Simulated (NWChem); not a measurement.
# C3H3Br; SMILES C=C=CBr

Computed with NWChem. Pople sets run with spherical d functions. Medium grid unless said otherwise, to which SCAN and Minnesota functionals are sensitive. The geometry was optimised at PBE-D3(BJ)/def2-SVP. Total energies of different functionals are on different scales.

| level | energy (Ha) | highest occupied level (eV) | orbital gap (eV) | dipole (D) |
|---|---|---|---|---|
| B3LYP/6-31G* | -2689.9252 | -6.84 | 5.75 | 1.80 |
| PBE/6-31G* | -2689.3578 | -5.91 | 4.03 | 1.74 |
| Hartree-Fock/6-31G* | -2687.3740 | -9.74 | 12.77 | 2.05 |
| LDA (Slater exchange, PW92)/6-31G* | -2685.2412 | -6.03 | 3.96 | 1.80 |
| LC-BLYP (range parameter 0.33 per bohr)/6-31G* | -2689.2124 | -9.31 | 10.55 | 1.87 |
| BHandHLYP/6-31G* | -2689.8065 | -8.13 | 8.36 | 1.90 |
| M06/6-31G* | -2689.7160 | ? | ? | 1.70 |
| LC-wPBE (HJS exchange hole, range parameter 0.4 per bohr)/6-31G* | -2689.4668 | -9.82 | 11.21 | 1.88 |
| LRC-wPBEh/6-31G* | -2689.4684 | -8.96 | 9.73 | 1.85 |
| MN15/6-31G* | -2690.0677 | -7.76 | 7.57 | 1.88 |

Q: Some entries are withheld; supply them.

A: 
- M06/6-31G*, highest occupied level (eV): -7.12
- M06/6-31G*, orbital gap (eV): 6.27
